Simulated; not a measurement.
# Hf4N: a closer look at a trial structure, part 2 of 3

This session takes a relaxed cell of Hf4N and sets out to see whether it has a gap, which orbitals make up the states near it and how charge is shared, tighten the relaxation and test it by its phonons.

DFT PBE, scalar-relativistic, plane waves, PAW. Earlier steps stand in the parts before.

## 4. Relaxing to 0.001 eV/Å, on the response runs' mesh and smearing

input.yaml

```yaml
crystal:
  lattice:
    - [-2.246737414, 2.246737414, 4.599631]
    - [2.246737414, -2.246737414, 4.599631]
    - [2.246737414, 2.246737414, -4.599631]
  atoms:
    - { symbol: Hf, position: [0.0, 0.5, 0.5] }
    - { symbol: Hf, position: [0.5, 0.0, 0.5] }
    - { symbol: Hf, position: [0.241315245, 0.241315245, 0.0] }
    - { symbol: Hf, position: [0.758684755, 0.758684755, 0.0] }
    - { symbol: "N", position: [0.0, 0.0, 0.0] }
basis:
  ecutwfc: 420
kpoints:
  mp_grid: { grid: [12, 12, 12] }
hamiltonian:
  xc: pbe
scf:
  occupations: { method: fermi_dirac, width: 0.15 }
output:
  forces: true
  stress: true
  eigenvalues: true
relax:
  adjacent_minimum: "off"
  f_tol: 0.001
  max_steps: 60
  cell: { stress_tol: 0.01 }
```

Run with:

```sh
$ dft run input.yaml --threads 1 --pin off --max-ram 2560MiB --backend cpu --events-out ev --progress --plain --runs-dir out
```

What it wrote:

```text
Warning: RAYON_NUM_THREADS=1 ignored (pool sized by the plan → 1); use --threads N
band count auto-derived: 67 (N_el = 109.0; filled up to band 55; 66 by the electrons, moments and atoms)
Engine: dft, x86_64-unknown-linux-gnu
Pseudopotentials: kind: paw
Pseudopotential: Hf, paw, valence charge 26, recommended cutoff 420 eV (normal), Hf.paw
Pseudopotential: N, paw, valence charge 5, recommended cutoff 420 eV (normal), N.paw
Functional definition: PBE
  parameter kappa = 0.804
  parameter beta = 0.06672455060314922
  exchange = pbe_x(kappa = kappa, mu = beta*pi^2/3)
  correlation = pbe_c(beta = beta)
Crystal: 5 atoms, lattice volume = 92.873 Å³
Basis set: ecut = 420 eV, 1831 PW (Γ), exchange–correlation on 80×80×80 points (8 copies of the dense FFT grid, shifted against one another)
Bands: 67, of which v1, the nominal top of the filled ones, is band 55 counted from 1 (54 counted from 0)
Symmetry: 16 space group operations
Space group: I4/mmm (ITA 139), of the structure as read, at distance tolerance 4.5e-5 Å
k-points: 163 of 1728
Non-local potential: Hf, projectors of the file, l = 0: 3, l = 1: 2, l = 2: 2, l = 3: 3
Non-local potential: N, projectors of the file, l = 0: 2, l = 1: 2, l = 2: 1
PAW form: soft (Blöchl's): semilocal exchange-correlation on the pseudo side does not see the compensation charge
PAW one-centre angular grid: Hf, 590 points (default); XC on 64 Gauss nodes
PAW one-centre angular grid: N, 110 points (default); XC on 64 Gauss nodes
Initial density: superposition of atomic densities (neutral atoms: chi_scale 0, normalization atom), corrected by the library's trained network
Initial wavefunctions: pseudopotential atomic-orbital guess
Functional: x = pbe(κ = 0.804, μ = 0.2195149727645171), c = pbe(β = 0.06672455060314922)
SCF iter   1: F=—  HF=-63273.119276 eV  |F-HF|=—  |Δ(HF+E_count)|=         —  Δρ=7.43e-3  dr2=9.07e-2  ethr=1.77e-3  ⟨swp⟩=4.6  Hψ=31722  notcnv=0
preconditioner: auto → Kerker (q_TF=auto, 2.802 Å⁻¹)  [metal: Δε(μ)=0.004 eV  Ē_g=17.756 eV  σ=0.150 eV  W_gap=0.01  n_scr=36 (ndim 8)  ℏωp=38.7 eV  f_vac=0.000  D(μ)=3.68/eV (n_scr^D=30)]
SCF iter   2: F=—  HF=-63273.105826 eV  |F-HF|=—  |Δ(HF+E_count)|=   1.35e-2  Δρ=3.48e-3  dr2=1.91e-2  ethr=8.32e-5  ⟨swp⟩=2.0  Hψ=13858  notcnv=0  defer=1
SCF iter   3: F=—  HF=-63273.102729 eV  |F-HF|=—  |Δ(HF+E_count)|=   3.10e-3  Δρ=1.47e-3  dr2=3.99e-3  ethr=1.75e-5  ⟨swp⟩=2.3  Hψ=13247  notcnv=0  defer=1
SCF iter   4: F=—  HF=-63273.101999 eV  |F-HF|=—  |Δ(HF+E_count)|=   7.30e-4  Δρ=6.77e-4  dr2=8.56e-4  ethr=3.66e-6  ⟨swp⟩=2.0  Hψ=17005  notcnv=0  defer=1
SCF iter   5: F=—  HF=-63273.101709 eV  |F-HF|=—  |Δ(HF+E_count)|=   2.90e-4  Δρ=3.11e-4  dr2=1.57e-4  ethr=7.85e-7  ⟨swp⟩=2.0  Hψ=16882  notcnv=0  defer=1
SCF iter   6: F=—  HF=-63273.101655 eV  |F-HF|=—  |Δ(HF+E_count)|=   5.50e-5  Δρ=8.46e-5  dr2=8.04e-6  ethr=1.44e-7  ⟨swp⟩=2.0  Hψ=16979  notcnv=0  defer=1
SCF iter   7: F=—  HF=-63273.101667 eV  |F-HF|=—  |Δ(HF+E_count)|=   1.22e-5  Δρ=2.78e-5  dr2=7.84e-7  ethr=7.38e-9  ⟨swp⟩=2.0  Hψ=19767  notcnv=0  defer=1
SCF iter   8: F=—  HF=-63273.101666 eV  |F-HF|=—  |Δ(HF+E_count)|=   2.24e-7  Δρ=1.74e-5  dr2=2.19e-7  ethr=7.19e-10  ⟨swp⟩=2.9  Hψ=21184  notcnv=0  defer=1
SCF iter   9: F=-63273.101666 eV  HF=-63273.101666 eV  |F-HF|=3.12e-8  |Δ(HF+E_count)|=   4.76e-7  Δρ=5.90e-6  dr2=3.18e-8  ethr=9.17e-11  ⟨swp⟩=8.5  Hψ=51901  notcnv=0
the search or the solves at the SCF's close seem to have found levels that the self-consistency loop had missed (the run counts 1). By its estimate they hold under 1e-12 electrons; where the run keeps them, the occupations were computed again with them
SCF 1 converged in 9 iterations: F = -63273.101666 eV  dr2 = 3.18e-8
relax step   1: F+E_penalty+E_count = -63273.10166596 eV  Δ(F+E_penalty+E_count) = +0.000e0 eV  max|allowed force component| = 3.274e-3 eV/Å  Δτ_max = 0.0000 Å  P = +0.189 GPa  Ω = 92.873 Å³  (9 SCF iters, dr2 threshold 1.00e-7 eV, accepted)
Crystal: 5 atoms, lattice volume = 93.610 Å³
Basis set: ecut = 420 eV, 1847 PW (Γ), exchange–correlation on 80×80×80 points (8 copies of the dense FFT grid, shifted against one another)
Initial density: handed on by an earlier stage of this run
Initial wavefunctions: those handed on with the density
iter 1 solved again at ethr=8.43e-7 eV; its pass at ethr=3.10e-3 eV (dr2=9.19e-4 eV) is discarded
SCF iter   1: F=—  HF=-63273.098640 eV  |F-HF|=—  |Δ(HF+E_count)|=         —  Δρ=1.26e-3  dr2=9.24e-4  ethr=8.43e-7  ⟨swp⟩=2.0  Hψ=46431  notcnv=0
preconditioner: auto → Kerker (q_TF=auto, 2.798 Å⁻¹)  [metal: Δε(μ)=0.007 eV  Ē_g=17.748 eV  σ=0.150 eV  W_gap=0.01  n_scr=36 (ndim 8)  ℏωp=38.6 eV  f_vac=0.000  D(μ)=3.74/eV (n_scr^D=30)]
SCF iter   2: F=—  HF=-63273.098489 eV  |F-HF|=—  |Δ(HF+E_count)|=   1.50e-4  Δρ=6.58e-4  dr2=2.84e-4  ethr=8.43e-7  ⟨swp⟩=1.9  Hψ=11269  notcnv=0
SCF iter   3: F=—  HF=-63273.098455 eV  |F-HF|=—  |Δ(HF+E_count)|=   3.40e-5  Δρ=1.73e-4  dr2=4.94e-5  ethr=2.61e-7  ⟨swp⟩=2.0  Hψ=14616  notcnv=0
SCF iter   4: F=—  HF=-63273.098446 eV  |F-HF|=—  |Δ(HF+E_count)|=   9.09e-6  Δρ=9.92e-5  dr2=1.44e-5  ethr=4.53e-8  ⟨swp⟩=2.0  Hψ=19516  notcnv=0
SCF iter   5: F=—  HF=-63273.098442 eV  |F-HF|=—  |Δ(HF+E_count)|=   3.88e-6  Δρ=4.72e-5  dr2=1.79e-6  ethr=1.33e-8  ⟨swp⟩=2.0  Hψ=14800  notcnv=0
SCF iter   6: F=—  HF=-63273.098442 eV  |F-HF|=—  |Δ(HF+E_count)|=   4.63e-7  Δρ=1.34e-5  dr2=1.58e-7  ethr=1.71e-10  ⟨swp⟩=3.7  Hψ=52095  notcnv=0
SCF iter   7: F=-63273.098442 eV  HF=-63273.098442 eV  |F-HF|=9.72e-9  |Δ(HF+E_count)|=   9.91e-9  Δρ=4.11e-6  dr2=1.74e-8  ethr=1.45e-10  ⟨swp⟩=4.4  Hψ=38526  notcnv=0
SCF 2 converged in 7 iterations: F = -63273.098442 eV  dr2 = 1.74e-8
relax step   2: F+E_penalty+E_count = -63273.09844177 eV  Δ(F+E_penalty+E_count) = +3.224e-3 eV  max|allowed force component| = 1.081e-1 eV/Å  Δτ_max = 0.0138 Å  P = -0.716 GPa  Ω = 93.610 Å³  energy of the carried Pulay correction = -6.977e-4 eV  (7 SCF iters, dr2 threshold 1.87e-7 eV, rejected (line search))
Crystal: 5 atoms, lattice volume = 92.999 Å³
iter 1 solved again at ethr=6.14e-7 eV; its pass at ethr=3.10e-3 eV (dr2=6.69e-4 eV) is discarded
SCF iter   1: F=—  HF=-63273.101794 eV  |F-HF|=—  |Δ(HF+E_count)|=         —  Δρ=1.07e-3  dr2=6.47e-4  ethr=6.14e-7  ⟨swp⟩=2.0  Hψ=46332  notcnv=0
preconditioner: auto → Kerker (q_TF=auto, 2.801 Å⁻¹)  [metal: Δε(μ)=0.004 eV  Ē_g=17.741 eV  σ=0.150 eV  W_gap=0.01  n_scr=36 (ndim 8)  ℏωp=38.7 eV  f_vac=0.000  D(μ)=3.71/eV (n_scr^D=30)]
SCF iter   2: F=—  HF=-63273.101690 eV  |F-HF|=—  |Δ(HF+E_count)|=   1.05e-4  Δρ=5.53e-4  dr2=1.96e-4  ethr=5.93e-7  ⟨swp⟩=2.0  Hψ=11345  notcnv=0
SCF iter   3: F=—  HF=-63273.101664 eV  |F-HF|=—  |Δ(HF+E_count)|=   2.57e-5  Δρ=1.51e-4  dr2=3.59e-5  ethr=1.80e-7  ⟨swp⟩=2.0  Hψ=14402  notcnv=0
SCF iter   4: F=—  HF=-63273.101656 eV  |F-HF|=—  |Δ(HF+E_count)|=   8.02e-6  Δρ=8.24e-5  dr2=1.02e-5  ethr=3.29e-8  ⟨swp⟩=2.0  Hψ=19512  notcnv=0
SCF iter   5: F=—  HF=-63273.101653 eV  |F-HF|=—  |Δ(HF+E_count)|=   2.44e-6  Δρ=4.12e-5  dr2=1.32e-6  ethr=9.34e-9  ⟨swp⟩=3.0  Hψ=19160  notcnv=0
SCF iter   6: F=—  HF=-63273.101653 eV  |F-HF|=—  |Δ(HF+E_count)|=   1.09e-7  Δρ=1.07e-5  dr2=1.06e-7  ethr=1.21e-9  ⟨swp⟩=2.0  Hψ=19503  notcnv=0
SCF iter   7: F=—  HF=-63273.101653 eV  |F-HF|=—  |Δ(HF+E_count)|=   2.42e-9  Δρ=3.84e-6  dr2=1.42e-8  ethr=9.71e-11  ⟨swp⟩=2.0  Hψ=19414  notcnv=0
SCF iter   8: F=—  HF=-63273.101653 eV  |F-HF|=—  |Δ(HF+E_count)|=   7.89e-9  Δρ=2.60e-6  dr2=6.64e-9  ethr=1.30e-11  ⟨swp⟩=3.0  Hψ=21304  notcnv=0
SCF iter   9: F=—  HF=-63273.101653 eV  |F-HF|=—  |Δ(HF+E_count)|=   4.90e-9  Δρ=1.08e-6  dr2=9.98e-10  ethr=6.09e-12  ⟨swp⟩=2.0  Hψ=19767  notcnv=0
SCF iter  10: F=—  HF=-63273.101653 eV  |F-HF|=—  |Δ(HF+E_count)|=  9.97e-10  Δρ=3.40e-7  dr2=9.79e-11  ethr=1.00e-12  ⟨swp⟩=2.0  Hψ=19847  notcnv=0
SCF iter  11: F=—  HF=-63273.101653 eV  |F-HF|=—  |Δ(HF+E_count)|=  2.91e-11  Δρ=7.25e-8  dr2=4.37e-12  ethr=1.00e-12  ⟨swp⟩=2.0  Hψ=15502  notcnv=0
SCF iter  12: F=-63273.101653 eV  HF=-63273.101653 eV  |F-HF|=2.91e-11  |Δ(HF+E_count)|=  2.18e-11  Δρ=1.55e-8  dr2=1.51e-13  ethr=1.00e-12  ⟨swp⟩=5.8  Hψ=51043  notcnv=0
SCF 3 converged in 12 iterations: F = -63273.101653 eV  dr2 = 1.51e-13
relax step   3: F+E_penalty+E_count = -63273.10165332 eV  Δ(F+E_penalty+E_count) = +1.265e-5 eV  max|allowed force component| = 1.237e-2 eV/Å  Δτ_max = 0.0021 Å  P = +0.028 GPa  Ω = 92.999 Å³  energy of the carried Pulay correction = -1.196e-4 eV  (12 SCF iters, accepted)
[... 9 lines left out ...]
relax step   4: F+E_penalty+E_count = -63273.10163887 eV  Δ(F+E_penalty+E_count) = +1.445e-5 eV  max|allowed force component| = 2.430e-3 eV/Å  Δτ_max = 0.0008 Å  P = -0.031 GPa  Ω = 93.026 Å³  energy of the carried Pulay correction = -1.457e-4 eV  (5 SCF iters, dr2 threshold 2.09e-8 eV, accepted)
[... 7 lines left out ...]
relax step   5: F+E_penalty+E_count = -63273.10165122 eV  Δ(F+E_penalty+E_count) = -1.236e-5 eV  max|allowed force component| = 1.411e-4 eV/Å  Δτ_max = 0.0002 Å  P = -0.013 GPa  Ω = 93.017 Å³  energy of the carried Pulay correction = -1.370e-4 eV  (4 SCF iters, dr2 threshold 4.88e-9 eV, accepted)
[... 8 lines left out ...]
relax step   6: F+E_penalty+E_count = -63273.10165964 eV  Δ(F+E_penalty+E_count) = -8.420e-6 eV  max|allowed force component| = 6.522e-4 eV/Å  Δτ_max = 0.0002 Å  P = +0.001 GPa  Ω = 93.010 Å³  energy of the carried Pulay correction = -1.305e-4 eV  (5 SCF iters, dr2 threshold 1.33e-9 eV, accepted)
Initial wavefunctions: pseudopotential atomic-orbital guess (no wavefunctions were taken with the density)
iter 1 solved again at ethr=1.58e-8 eV; its pass at ethr=3.10e-3 eV (dr2=1.73e-5 eV) is discarded
SCF iter   1: F=—  HF=-63273.101784 eV  |F-HF|=—  |Δ(HF+E_count)|=         —  Δρ=5.79e-6  dr2=5.07e-9  ethr=1.58e-8  ⟨swp⟩=4.1  Hψ=68744  notcnv=0
SCF iter   2: F=—  HF=-63273.101793 eV  |F-HF|=—  |Δ(HF+E_count)|=   9.04e-6  Δρ=3.18e-6  dr2=2.18e-9  ethr=4.65e-12  ⟨swp⟩=4.0  Hψ=30217  notcnv=0
SCF iter   3: F=—  HF=-63273.101793 eV  |F-HF|=—  |Δ(HF+E_count)|=   1.64e-9  Δρ=1.86e-6  dr2=6.72e-10  ethr=2.00e-12  ⟨swp⟩=2.0  Hψ=17421  notcnv=0
SCF iter   4: F=—  HF=-63273.101793 eV  |F-HF|=—  |Δ(HF+E_count)|=  9.75e-10  Δρ=6.03e-7  dr2=1.15e-10  ethr=1.00e-12  ⟨swp⟩=2.0  Hψ=16976  notcnv=0
SCF iter   5: F=—  HF=-63273.101793 eV  |F-HF|=—  |Δ(HF+E_count)|=  5.82e-11  Δρ=1.26e-7  dr2=1.92e-11  ethr=1.00e-12  ⟨swp⟩=1.0  Hψ=10921  notcnv=0
SCF iter   6: F=—  HF=-63273.101793 eV  |F-HF|=—  |Δ(HF+E_count)|=    0.00e0  Δρ=6.37e-8  dr2=4.50e-12  ethr=1.00e-12  ⟨swp⟩=1.0  Hψ=10921  notcnv=0
SCF iter   7: F=-63273.101793 eV  HF=-63273.101793 eV  |F-HF|=0.00e0  |Δ(HF+E_count)|=  1.46e-11  Δρ=2.60e-8  dr2=6.06e-13  ethr=1.00e-12  ⟨swp⟩=6.5  Hψ=55309  notcnv=0
SCF 7 converged in 7 iterations: F = -63273.101793 eV  dr2 = 6.06e-13
relax step   7: F+E_penalty+E_count = -63273.10179277 eV  Δ(F+E_penalty+E_count) = -1.331e-4 eV  max|allowed force component| = 5.589e-4 eV/Å  Δτ_max = 0.0000 Å  P = +0.002 GPa  Ω = 93.010 Å³  stress off target by 9.40e-3 GPa  SCF on the basis re-selected at this cell (its energy is not comparable with the rows above)  (7 SCF iters)
basis re-selected at this cell: Δ(F+E_penalty+E_count) = -1.331e-4 eV, ΔP = +0.002 GPa vs the last step (what re-selecting the basis moved, of the pressure what is left beyond the Pulay correction that the steps carried, after the strain that the cell walked since its last selection, with what the two solves' SCF thresholds leave and, on support functions, any second-order correction that the steps lacked; it is no measure of the basis error at this ecutwfc). This SCF's stress stands 9.40e-3 GPa from its target on what of the cell is left free (relax.cell.stress_tol is 1.00e-2 GPa) and its largest allowed force component is 5.59e-4 eV/Å (relax.f_tol is 1.00e-3 eV/Å): within both
SCF converged after 7 iterations
Free energy (F): -63273.101793 eV
Harris-Foulkes:  -63273.101793 eV  (|F-HF|=0.00e0)
Internal energy: -63272.824589 eV  (E = F + TS)
E sigma→0 (E₀):  -63272.963191 eV
Entropy (-TS):   -0.277204 eV (-55.441 meV/atom)
Fermi energy:    19.764999 eV
--- Per-component energies (eV) ---
  E_band       = 198.564284
  E_kinetic    = 1825.626093
  E_local      = -20466.332656  (includes V_loc(G=0)·N_el)
  E_nonlocal   = -4931.825063
  E_hartree    = 9620.156168
  E_xc         = -1260.506397
  E_vxc        = -1141.534941  (∫ρ·V_xc dr)
  E_paw        = -27837.317336  (= ΣΔE_a)
  E_vpaw       = 5672.318357  (= ΣTr[D̂ρ^β])
  E_aug_tail   = 0.000091  (compensation charges beyond the density's cutoff)
  E_ewald      = -20222.625488
  E_smearing   = -0.277204  (= −TS)
  E_closure    = -0.000000  (closes the sum)
  Σ components = -63273.101793   (vs F -63273.101793, Δ=0.00e0)
--- Forces (eV/Å), atoms counted from 1 ---
  atom   1  Hf     0.00000000    -0.00000000     0.00000000
  atom   2  Hf     0.00000000     0.00000000     0.00000000
  atom   3  Hf     0.00000000     0.00000000     0.00055890
  atom   4  Hf     0.00000000     0.00000000    -0.00055890
  atom   5  N     -0.00000000     0.00000000     0.00000000
  max |Σ_I F_I| component: 1.04e-17 eV/Å
--- Stress (GPa, compression-positive) ---
       -0.001298       0.000000       0.000000
        0.000000      -0.001298      -0.000000
        0.000000       0.000000       0.009401
  P = ⅓ Tr σ = 0.0023 GPa (0.023 kbar)
--- Band table (eV; the first three rows and the last of 163) ---
  k-point 0: bands = ["-41.9929", "-41.9424", "-41.8539", "-41.8251", "-10.9945", "-10.8939", "-10.8939", "-10.7029", "-10.7029", "-10.6034", "-10.5614", "-10.5614", "-10.5498", "-10.2936", "-10.2672", "-10.2672", "4.1622", "8.0334", "8.0393", "8.0393", "8.0527", "8.0575", "8.0648", "8.0648", "8.0725", "8.0725", "8.0761", "8.1061", "8.1129", "8.1131", "8.1131", "8.1693", "8.1693", "8.1716", "8.1734", "8.1734", "8.1795", "8.1906", "8.1908", "8.1908", "8.2027", "8.2164", "8.2164", "8.2168", "8.2294", "13.7214", "15.3333", "16.0781", "16.0781", "17.2289", "17.6571", "18.0986", "19.2417", "19.2417", "20.8931", "21.1148", "21.1148", "21.2857", "21.2857", "21.6079", "22.0101", "23.3890", "23.6793", "25.7373", "25.9202", "26.3165", "26.3165"]
  k-point 1: bands = ["-41.9909", "-41.9437", "-41.8532", "-41.8263", "-10.9809", "-10.9240", "-10.8649", "-10.7457", "-10.6766", "-10.5923", "-10.5663", "-10.5547", "-10.5256", "-10.3027", "-10.3007", "-10.2682", "4.2400", "8.0342", "8.0389", "8.0405", "8.0520", "8.0592", "8.0652", "8.0670", "8.0719", "8.0746", "8.0777", "8.1043", "8.1123", "8.1127", "8.1139", "8.1681", "8.1717", "8.1719", "8.1725", "8.1754", "8.1797", "8.1905", "8.1910", "8.1927", "8.2015", "8.2122", "8.2161", "8.2166", "8.2303", "13.8501", "15.2285", "15.8297", "15.9217", "17.3667", "17.8045", "18.2033", "19.1786", "19.3446", "20.7505", "20.9288", "20.9525", "21.1898", "21.3680", "21.4965", "22.4329", "23.4802", "23.8516", "25.4496", "25.9076", "26.0940", "26.1415"]
  k-point 2: bands = ["-41.9855", "-41.9474", "-41.8513", "-41.8298", "-10.9953", "-10.9411", "-10.8160", "-10.7849", "-10.6635", "-10.6046", "-10.5359", "-10.5114", "-10.4859", "-10.3882", "-10.3296", "-10.2717", "4.4554", "8.0361", "8.0377", "8.0435", "8.0500", "8.0629", "8.0639", "8.0722", "8.0732", "8.0818", "8.0825", "8.0991", "8.1114", "8.1148", "8.1162", "8.1644", "8.1676", "8.1759", "8.1780", "8.1799", "8.1802", "8.1913", "8.1925", "8.1968", "8.1982", "8.2039", "8.2136", "8.2151", "8.2331", "14.1812", "14.9589", "15.2131", "15.5678", "17.7387", "18.1761", "18.5052", "18.9275", "19.6399", "20.0062", "20.5102", "21.0534", "21.1918", "21.4119", "21.7260", "22.6581", "23.7247", "23.9825", "24.8591", "24.9438", "25.8814", "25.9865"]
  k-point 162: bands = ["-41.9840", "-41.9424", "-41.8633", "-41.8246", "-11.0185", "-11.0185", "-10.7173", "-10.6406", "-10.5961", "-10.5692", "-10.5692", "-10.5058", "-10.4903", "-10.4903", "-10.3429", "-10.3429", "4.2419", "8.0332", "8.0405", "8.0405", "8.0559", "8.0657", "8.0665", "8.0665", "8.0752", "8.0752", "8.0825", "8.1062", "8.1148", "8.1148", "8.1213", "8.1700", "8.1700", "8.1701", "8.1701", "8.1774", "8.1786", "8.1907", "8.1907", "8.1919", "8.1972", "8.2055", "8.2115", "8.2115", "8.2171", "14.1520", "15.7471", "16.4264", "16.4264", "16.4658", "16.7409", "17.6190", "17.6190", "18.7434", "19.1822", "20.7029", "22.6025", "22.6025", "22.7552", "22.7552", "24.0323", "24.2064", "24.8432", "24.8432", "24.8559", "25.2883", "25.6866"]
--- Relaxed structure (6 steps of the walk, 5 accepted, 1 SCFs on fresh bases) ---
  F+E_penalty+E_count = -63273.10179277 eV   max|allowed force component| = 5.589e-4 eV/Å   (the final SCF, on the basis selected at the relaxed cell)
  cell:  # Å, volume = 93.0100 Å³
    - [-2.246718721462345, 2.246718721462345, 4.606512417178629]
    - [2.246718721462345, -2.246718721462345, 4.606512417178629]
    - [2.246718721462345, 2.246718721462345, -4.606512417178629]
  atoms:
    - { symbol: Hf, position: [-5.892875822460022e-22, 0.5, 0.5] }
    - { symbol: Hf, position: [0.5, -5.892875822460168e-22, 0.5] }
    - { symbol: Hf, position: [0.24112985103459145, 0.24112985103459145, 1.7942479626155243e-35] }
    - { symbol: Hf, position: [0.7588701489654086, 0.7588701489654086, 2.0231594516892202e-35] }
    - { symbol: N, position: [-5.892875822460003e-22, -5.892875822460129e-22, -8.572118541251282e-36] }
```

It took 4.7 min on 1 thread of Intel Xeon Platinum 8488C (Sapphire Rapids), shared host; peak memory 0.97 GiB.

Step by step:

| step | energy from step 1 (eV/cell) | largest force component (eV/Å) | pressure (GPa) | volume (Å³) |
| --- | --- | --- | --- | --- |
| 1 | 0.0000 | 0.0033 | 0.19 | 92.87 |
| 2 | 0.0032 | 0.1081 | -0.72 | 93.61 |
| 3 | 0.0000 | 0.0124 | 0.03 | 93.00 |
| 4 | 0.0000 | 0.0024 | -0.03 | 93.03 |
| 5 | 0.0000 | 0.0001 | -0.01 | 93.02 |
| 6 | 0.0000 | 0.0007 | 0.00 | 93.01 |
| 7 | -0.0001 | 0.0006 | 0.00 | 93.01 |

Step 1 is the start. Step 7 repeats the geometry before it on a plane-wave basis chosen anew for that cell, so its energy need not be comparable with the rows above. Step 2 was tried and not accepted.

Lengths and angles in the start's conventional setting:

|  | before | after | change |
| --- | --- | --- | --- |
| a (Å) | 4.493 | 4.493 | 0.0 % |
| b (Å) | 4.493 | 4.493 | 0.0 % |
| c (Å) | 9.199 | 9.213 | +0.1 % |
| volume (Å³/atom) | 18.57 | 18.60 | +0.1 % |
| shortest distance (Å) | 2.220 | 2.222 | +0.1 % |
| space group (0.01 Å) | I4/mmm | I4/mmm | same |

Forces and stress were held to the start's 16 operations: a distortion of lower symmetry was not tested.

(Part 2 of 3 ends here.)
